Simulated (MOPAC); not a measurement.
# C4H9FGeSi (SMILES [CH3][GeH2][C]#C[SiH](C)F): PM7

Aim: the vertical ionisation energy of C4H9FGeSi at PM7, from 2 runs. 

Program for the calculation: MOPAC 23.2.5.

1 further run of the same task is left out (it didn't finish).

## Step 1: The molecule

The species is C4H9FGeSi (16 atoms), meant as a singlet with charge 0. SMILES: `[CH3][GeH2][C]#C[SiH](C)F`. Geometry: optimised at PM7.

Bond lengths: C1–Ge2 1.943 Å, Ge2–C3 1.832 Å, C3–C4 1.289 Å, C4–Si5 1.731 Å, Si5–C6 1.858 Å, Si5–F7 1.578 Å, C1–H8 1.087 Å, C1–H9 1.089 Å, C1–H10 1.089 Å, Ge2–H11 1.522 Å, Ge2–H12 1.524 Å, Si5–H13 1.466 Å, C6–H14 1.106 Å, C6–H15 1.108 Å, C6–H16 1.109 Å. Some angles: C1–Ge2–C3 110.1°, Ge2–C3–C4 179.5°, C3–C4–Si5 178.3°, C4–Si5–C6 111.2°, C4–Si5–F7 109.3°, C6–Si5–F7 107.5°, C1–Ge2–H11 109.1°, C1–Ge2–H12 109.0°, C3–Ge2–H11 109.4°, C3–Ge2–H12 108.9°.

## Step 2: Vibrational wavenumbers at PM7

input.mop reads:

```
PM7 THERMO FORCE AUX(PRECISION=6) T=10M THREADS=1
PM7 frequencies

C     -2.653040 1     0.293397 1    -1.851209 1
Ge    -0.830708 1    -0.033518 1    -2.440670 1
C      0.287495 1    -0.146164 1    -0.993859 1
C      1.069663 1    -0.216113 1     0.028615 1
Si     2.128192 1    -0.258888 1     1.397937 1
C      1.188534 1    -0.002465 1     2.979860 1
F      3.183994 1     0.907669 1     1.277399 1
H     -3.326201 1     0.351791 1    -2.703292 1
H     -2.697703 1     1.229849 1    -1.296612 1
H     -2.977764 1    -0.511801 1    -1.194277 1
H     -0.785604 1    -1.341969 1    -3.217090 1
H     -0.380257 1     1.123748 1    -3.324286 1
H      2.839809 1    -1.538355 1     1.466751 1
H      0.426771 1    -0.785159 1     3.154758 1
H      1.859032 1     0.005816 1     3.861394 1
H      0.656441 1     0.970806 1     2.965869 1
```

Started as:

```
$ mopac input.mop
```

input.out:

```text
MOPAC v23.2.5
PM7 CALCULATION RESULTS
[...]
           Empirical Formula: C4 H9 Ge Si F  =    16 atoms
      MOLECULAR POINT GROUP   :   C1
[...]
 DIPOLE           X         Y         Z       TOTAL
 POINT-CHG.    -1.620    -1.314     2.541     3.288
 HYBRID        -0.185     0.256    -1.125     1.168
 SUM           -1.804    -1.058     1.416     2.526
          GRADIENT NORM =   0.04707
[...]
          ZERO POINT ENERGY      64.183 KCAL/MOL
[...]
 FREQUENCY            12.16         C  1 -- Ge 2         +22.0% (999.0%)      0.0%
[...]
 FREQUENCY            57.94         C  1 -- Ge 2         +15.2% (811.8%)      0.1%
[...]
 FREQUENCY          2673.98         C  1 -- H  9         +57.1% ( 78.0%)     98.5%
[...]
 FREQUENCY          2677.65         C  1 -- H  8         +63.8% ( 82.5%)     99.2%
[...]
 FREQUENCY          2738.85         C  6 -- H 14         +35.5% ( 57.2%)     96.7%
[...]
 FREQUENCY          2773.06         C  1 -- H 10         +33.8% ( 55.7%)     96.7%
[...]
   TEMP. (K)   PARTITION FUNCTION   H.O.F.    ENTHALPY  HEAT CAPACITY ENTROPY
                                   KCAL/MOL   CAL/MOLE    CAL/K/MOL  CAL/K/MOL
 298.00  VIB.     0.3014D+05                  5489.1270    33.5040    38.9151
         ROT.     0.1024D+07                   888.2803     2.9808    30.4822
         INT.     0.3086D+11                  6377.4073    36.4848    69.3973
         TRA.     0.2273D+28                  1480.4672     4.9680    41.4142
         TOT.                      -60.531    7857.8745    41.4528   110.8115
 200.00  VIB.     0.1290D+04                  2652.8767    24.1455    27.4982
         ROT.     0.5630D+06                   596.1613     2.9808    29.2935
[...]
           FORCE CONSTANT IN CARTESIAN COORDINATES (Millidynes/A)
    ATOM   CHEMICAL       X               Y               Z
   NUMBER   SYMBOL  FORCE CONSTANT  FORCE CONSTANT  FORCE CONSTANT
      1       C        4.451342        5.958573        5.867764
      2      Ge        3.010246        3.400595        3.163830
      3       C        2.500366       14.269536        0.750322
      4       C        2.586593       14.381623        0.839605
      5      Si        5.334225        5.133583        6.430559
      6       C        5.332743        5.466304        5.772416
      7       F        1.787510        0.453888        4.039613
      8       H        1.016169        3.638405        0.549861
      9       H        0.982183        1.324443        2.898325
     10       H        0.983132        1.383958        2.842950
[...]
 * JOB ENDED NORMALLY *
[...]
```

Wall time 0.89 s (1 thread of AMD EPYC 7R43 (Zen 3), shared host).

## Step 3: The doublet cation: a single-point energy at PM7

calc.mop reads:

```
DOUBLET UHF DISP 1SCF CHARGE=1 PM7 THREADS=1 AUX(PRECISION=6)
C4H9FGeSi energy

C     -2.653040 +1     0.293397 +1    -1.851209 +1
Ge    -0.830708 +1    -0.033518 +1    -2.440670 +1
C      0.287495 +1    -0.146164 +1    -0.993859 +1
C      1.069663 +1    -0.216113 +1     0.028615 +1
Si     2.128192 +1    -0.258888 +1     1.397937 +1
C      1.188534 +1    -0.002465 +1     2.979860 +1
F      3.183994 +1     0.907669 +1     1.277399 +1
H     -3.326201 +1     0.351791 +1    -2.703292 +1
H     -2.697703 +1     1.229849 +1    -1.296612 +1
H     -2.977764 +1    -0.511801 +1    -1.194277 +1
H     -0.785604 +1    -1.341969 +1    -3.217090 +1
H     -0.380257 +1     1.123748 +1    -3.324286 +1
H      2.839809 +1    -1.538355 +1     1.466751 +1
H      0.426771 +1    -0.785159 +1     3.154758 +1
H      1.859032 +1     0.005816 +1     3.861394 +1
H      0.656441 +1     0.970806 +1     2.965869 +1
```

Started as:

```
$ mopac calc.mop
```

calc.out:

```text
MOPAC v23.2.5
PM7 CALCULATION RESULTS
[...]
           Empirical Formula: C4 H9 Ge Si F  =    16 atoms
      MOLECULAR POINT GROUP   :   C1
[...]
     SCF FIELD WAS ACHIEVED
[...]
     *    WARNING - An energy term is incorrect or missing!
     *    FINAL HEAT OF FORMATION     =    164.48196 KCAL/MOL
     *    SUM OF CONTRIBUTIONS TO HoF =    160.29104 KCAL/MOL
     *                     DIFFERENCE =      4.19093 KCAL/MOL
          TOTAL ENERGY            =      -1259.05579 EV
          ELECTRONIC ENERGY       =      -4318.32892 EV
          CORE-CORE REPULSION     =       3059.27313 EV
          COSMO AREA              =        187.51 SQUARE ANGSTROMS
          COSMO VOLUME            =        180.46 CUBIC ANGSTROMS
          IONIZATION POTENTIAL    =         15.149947 EV
          ALPHA SOMO LUMO (EV)    =        -15.217 -5.639
          BETA  SOMO LUMO (EV)    =        -15.150 -9.132
          NO. OF ALPHA ELECTRONS  =         20
          NO. OF BETA  ELECTRONS  =         19
[...]
                             CARTESIAN COORDINATES
   1    C       -2.653040000     0.293397000    -1.851209000
   2   Ge       -0.830708000    -0.033518000    -2.440670000
   3    C        0.287495000    -0.146164000    -0.993859000
   4    C        1.069663000    -0.216113000     0.028615000
   5   Si        2.128192000    -0.258888000     1.397937000
   6    C        1.188534000    -0.002465000     2.979860000
   7    F        3.183994000     0.907669000     1.277399000
   8    H       -3.326201000     0.351791000    -2.703292000
   9    H       -2.697703000     1.229849000    -1.296612000
  10    H       -2.977764000    -0.511801000    -1.194277000
  11    H       -0.785604000    -1.341969000    -3.217090000
  12    H       -0.380257000     1.123748000    -3.324286000
  13    H        2.839809000    -1.538355000     1.466751000
[...]
              NET ATOMIC CHARGES AND DIPOLE CONTRIBUTIONS
  ATOM NO.   TYPE          CHARGE      No. of ELECS.   s-Pop       p-Pop       d-Pop
    1          C          -0.535522        4.5355     1.05230     3.48322
    2         Ge           0.164025        3.8360     1.01041     2.82556
    3          C           0.035301        3.9647     1.29923     2.66547
    4          C           0.089409        3.9106     1.25270     2.65789
    5         Si           0.380128        3.6199     0.83007     2.53788     0.25192
    6          C          -0.515418        4.5154     1.05043     3.46499
    7          F          -0.279315        7.2793     1.92372     5.35559
    8          H           0.204523        0.7955     0.79548
    9          H           0.190571        0.8094     0.80943
   10          H           0.187275        0.8127     0.81273
   11          H           0.167923        0.8321     0.83208
   12          H           0.155645        0.8444     0.84435
[...]
 DIPOLE           X         Y         Z       TOTAL
 POINT-CHG.    -2.410    -2.931    -0.030     3.795
 HYBRID         0.425     1.047     0.271     1.162
 SUM           -1.985    -1.884     0.241     2.747
[...]
                    (S**2)  =    0.757098
[...]
 * JOB ENDED NORMALLY *
[...]
```

Run time: 0.26 s. Hardware: 1 thread of AMD EPYC 7R43 (Zen 3), shared host.

## Step 4: What came out

Level: PM7.

| quantity | value |
| --- | --- |
| run 2, PM7: heat of formation | -60.5 kcal/mol |
| run 2, PM7: lowest harmonic wavenumber | 12 cm⁻¹ |
| run 2, PM7: highest harmonic wavenumber | 2773 cm⁻¹ |
| run 2, PM7: zero-point energy | 268.5 kJ/mol |
| doublet cation: total energy | -46.26945 Eh |
| doublet cation: HOMO energy (over α and β) | -15.15 eV |
| doublet cation: LUMO energy (over α and β) | -9.13 eV |
| doublet cation: dispersion energy | -3.59 kJ/mol |
| doublet cation: heat of formation | 164.5 kcal/mol |
| doublet cation: ⟨S²⟩ | 0.757 |
| vertical ionisation energy (to the doublet cation) | 9.757 eV |

Removing an electron at fixed nuclei costs 9.76 eV (941 kJ/mol). All 42 modes (run 2, PM7) are real, though the softest (12 cm⁻¹) is within numerical noise.
